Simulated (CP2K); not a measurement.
# SnN4H8 (SMILES [NH2][Sn]([NH2])([NH2])[NH2]): PM3

What is the energy change on altering one bond length of SnN4H8 at PM3? 

Program for the calculation: CP2K 2026.2.

1 further run of the same task is left out (set aside as unsound or not needed).

**1. The system as given**

The species is SnN4H8 (13 atoms), meant as a singlet with charge 0. As SMILES, `[NH2][Sn]([NH2])([NH2])[NH2]`. The shape comes from a force field and isn't a relaxed structure. This is one conformer, not always the lowest.

Bond lengths: N1–Sn2 2.002 Å, Sn2–N3 2.044 Å, Sn2–N4 2.091 Å, Sn2–N5 2.051 Å, N1–H6 1.109 Å, N1–H7 1.021 Å, N3–H8 1.115 Å, N3–H9 1.089 Å, N4–H10 0.979 Å, N4–H11 1.082 Å, N5–H12 1.059 Å, N5–H13 1.080 Å. Some angles: N1–Sn2–N3 107.8°, N1–Sn2–N4 111.6°, N1–Sn2–N5 110.5°, N3–Sn2–N4 109.2°, N3–Sn2–N5 110.3°, N4–Sn2–N5 107.4°, Sn2–N1–H6 107.8°, Sn2–N1–H7 109.4°, Sn2–N3–H8 105.0°, Sn2–N3–H9 107.2°.

**2. A single-point energy at PM3**

calc.inp reads:

```
&GLOBAL
    PROJECT calc
    RUN_TYPE ENERGY
    PRINT_LEVEL MEDIUM
&END GLOBAL

&FORCE_EVAL
    METHOD QUICKSTEP
    &DFT
        CHARGE 0
        MULTIPLICITY 1
        &QS
            METHOD PM3
            EPS_DEFAULT 1.0E-10
            &SE
                &COULOMB
                    CUTOFF [angstrom] 50
                    RC_RANGE [angstrom] 0
                &END COULOMB
                &EXCHANGE
                    CUTOFF [angstrom] 50
                    RC_RANGE [angstrom] 0
                &END EXCHANGE
            &END SE
        &END QS
        &POISSON
            PERIODIC NONE
            POISSON_SOLVER ANALYTIC
        &END POISSON
        &SCF
            SCF_GUESS ATOMIC
            EPS_SCF 1.0E-07
            MAX_SCF 80
            ADDED_MOS 4
            &DIAGONALIZATION
                ALGORITHM STANDARD
            &END DIAGONALIZATION
            &MIXING
                METHOD DIRECT_P_MIXING
                ALPHA 0.4
            &END MIXING
        &END SCF
        ! extra output
        &PRINT
            &MOMENTS
                PERIODIC F
                REFERENCE COM
                MAX_MOMENT 1
            &END MOMENTS
            &MO ON
                ENERGIES T
                OCCUPATION_NUMBERS T
                NDIGITS 6
                &EACH
                    QS_SCF 0
                &END EACH
                ADD_LAST NUMERIC
            &END MO
            &HIRSHFELD OFF
            &END HIRSHFELD
        &END PRINT
    &END DFT
    ! atoms, cell and kinds
    &SUBSYS
        &CELL
            ABC [angstrom] 16.3 16.3 16.4
            PERIODIC NONE
        &END CELL
        &COORD
            SCALED T
            N    0.39236810   0.49480061   0.50177744
            Sn   0.51406748   0.47896626   0.50636280
            N    0.53666258   0.37400307   0.57074695
            N    0.56474847   0.46792945   0.38977744
            N    0.56920859   0.57737117   0.56183232
            H    0.38008589   0.55065337   0.46512500
            H    0.36660123   0.44817485   0.46899695
            H    0.60481595   0.36961656   0.57417378
            H    0.51845399   0.38545706   0.63360061
            H    0.62288344   0.45481288   0.39742378
            H    0.53258282   0.41486196   0.36639939
            H    0.63339877   0.56743252   0.56265549
            H    0.55536810   0.63038344   0.52482622
        &END COORD
    &END SUBSYS
&END FORCE_EVAL
```

On the command line:

```
OMP_NUM_THREADS=1 cp2k.psmp -i calc.inp -o calc.out
```

Log:

```text
CP2K| version string:                                       CP2K version 2026.2
[...]
 GLOBAL| Method name                                                        CP2K
[...]
 GLOBAL| Run type                                                         ENERGY
[...]
                             - Atoms:                                         13
[...]
                             - Spherical basis functions:                     28
[...]
 Number of electrons:                                                         32
[...]
     1 P_Mix/Diag. 0.40E+00    0.0     0.90991394       -24.1461926364 -2.41E+01
[...]
    23 DIIS/Diag.  0.74E-07    0.0     0.00000005       -31.3427125809 -1.56E-13
  *** SCF run converged in    23 steps ***
  Core-core repulsion energy [eV]:                           2233.65241892304721
  Core Hamiltonian energy [eV]:                             -1327.57723189715239
  Two-electron integral energy [eV]:                        -3517.90754034120937
  Electronic energy [eV]:                                   -3086.53100206775707
  Total energy [eV]:                                         -852.87858314471009
  Atomic reference energy [eV]:                               854.73576168186082
  Heat of formation [kcal/mol]:                                42.82755788155968
[...]
 SE_DIPOLE| Moment [Debye]         -1.45681485       0.14622617       1.00719407
 SE_DIPOLE| Derivative [a.u.]       0.00000000       0.00000000       0.00000000
 ENERGY| Total FORCE_EVAL ( QS ) energy [hartree]            -31.342712580904553
[...]
```

Wall time 0.42 s (1 thread of Arm Neoverse N1, shared host); peak memory 0.14 GiB.

**3. The distorted shape at the same level**

gas.inp reads:

```
&GLOBAL
    PROJECT gas
    RUN_TYPE ENERGY
    PRINT_LEVEL MEDIUM
&END GLOBAL

&FORCE_EVAL
    METHOD QUICKSTEP
    &DFT
        CHARGE 0
        MULTIPLICITY 1
        &QS
            METHOD PM3
            EPS_DEFAULT 1.0E-10
            &SE
                &COULOMB
                    CUTOFF [angstrom] 50
                    RC_RANGE [angstrom] 0
                &END COULOMB
                &EXCHANGE
                    CUTOFF [angstrom] 50
                    RC_RANGE [angstrom] 0
                &END EXCHANGE
            &END SE
        &END QS
        &POISSON
            PERIODIC NONE
            POISSON_SOLVER ANALYTIC
        &END POISSON
        &SCF
            SCF_GUESS ATOMIC
            EPS_SCF 1.0E-07
            MAX_SCF 80
            ADDED_MOS 4
            &DIAGONALIZATION
                ALGORITHM STANDARD
            &END DIAGONALIZATION
            &MIXING
                METHOD DIRECT_P_MIXING
                ALPHA 0.4
            &END MIXING
        &END SCF
        # extra output
        &PRINT
            &MOMENTS
                PERIODIC F
                REFERENCE COM
                MAX_MOMENT 1
            &END MOMENTS
            &MO ON
                ENERGIES T
                OCCUPATION_NUMBERS T
                NDIGITS 6
                &EACH
                    QS_SCF 0
                &END EACH
                ADD_LAST NUMERIC
            &END MO
            &HIRSHFELD OFF
            &END HIRSHFELD
        &END PRINT
    &END DFT
    &SUBSYS
        &CELL
            ABC [angstrom] 16.3 16.3 16.4
            PERIODIC NONE
        &END CELL
        &COORD
            SCALED T
            N    0.39236810   0.49480061   0.50294646
            Sn   0.51406748   0.47896626   0.50753183
            N    0.53666258   0.37400307   0.57191598
            N    0.56474847   0.46792945   0.39094646
            N    0.56920859   0.57737117   0.56300134
            H    0.38008589   0.55065337   0.46629402
            H    0.36660123   0.44817485   0.47016598
            H    0.60481595   0.36961656   0.57534280
            H    0.51845399   0.38545706   0.63476963
            H    0.62288344   0.45481288   0.39859280
            H    0.52936589   0.40955466   0.36523037
            H    0.63339877   0.56743252   0.56382451
            H    0.55536810   0.63038344   0.52599524
        &END COORD
    &END SUBSYS
&END FORCE_EVAL
```

On the command line:

```
OMP_NUM_THREADS=1 cp2k.psmp gas.inp > gas.out
```

Log:

```text
CP2K| version string:                                       CP2K version 2026.2
[...]
 GLOBAL| Method name                                                        CP2K
[...]
 GLOBAL| Run type                                                         ENERGY
[...]
                             - Atoms:                                         13
[...]
                             - Spherical basis functions:                     28
[...]
 Number of electrons:                                                         32
[...]
     1 P_Mix/Diag. 0.40E+00    0.0     0.90996353       -24.1809787731 -2.42E+01
[...]
    23 DIIS/Diag.  0.65E-07    0.0     0.00000004       -31.3278309503 -2.49E-13
  *** SCF run converged in    23 steps ***
  Core-core repulsion energy [eV]:                           2228.93413431465888
  Core Hamiltonian energy [eV]:                             -1327.05562852800335
  Two-electron integral energy [eV]:                        -3508.70427833478470
  Electronic energy [eV]:                                   -3081.40776769539571
  Total energy [eV]:                                         -852.47363338073706
  Atomic reference energy [eV]:                               854.73576168186082
  Heat of formation [kcal/mol]:                                52.16592202305264
[...]
 SE_DIPOLE| Moment [Debye]         -1.44694345       0.16323173       0.96928444
 SE_DIPOLE| Derivative [a.u.]       0.00000000       0.00000000       0.00000000
 ENERGY| Total FORCE_EVAL ( QS ) energy [hartree]            -31.327830950256597
[...]
```

It took 0.42 s on 1 thread of Arm Neoverse N1, shared host; peak memory 0.14 GiB.

**4. Results**

Level: PM3.

| quantity | value |
| --- | --- |
| first shape: total energy | -31.34271 Eh |
| first shape: dipole moment | 1.78 D |
| first shape: HOMO energy | -9.62 eV |
| first shape: LUMO energy | -0.53 eV |
| first shape: HOMO–LUMO gap | 9.10 eV |
| first shape: heat of formation | 42.8 kcal/mol |
| distorted shape: total energy | -31.32783 Eh |
| distorted shape: dipole moment | 1.75 D |
| distorted shape: HOMO energy | -9.63 eV |
| distorted shape: LUMO energy | -0.54 eV |
| distorted shape: HOMO–LUMO gap | 9.09 eV |
| distorted shape: heat of formation | 52.2 kcal/mol |
| energy change with the N4–H11 bond stretched from 1.082 to 1.190 Å | 0.405 eV |

**Reading.** With the N4–H11 bond stretched from 1.082 to 1.190 Å the energy rises by 0.40 eV (39.1 kJ/mol). The first shape isn't relaxed at this level, so the change isn't measured from a minimum.
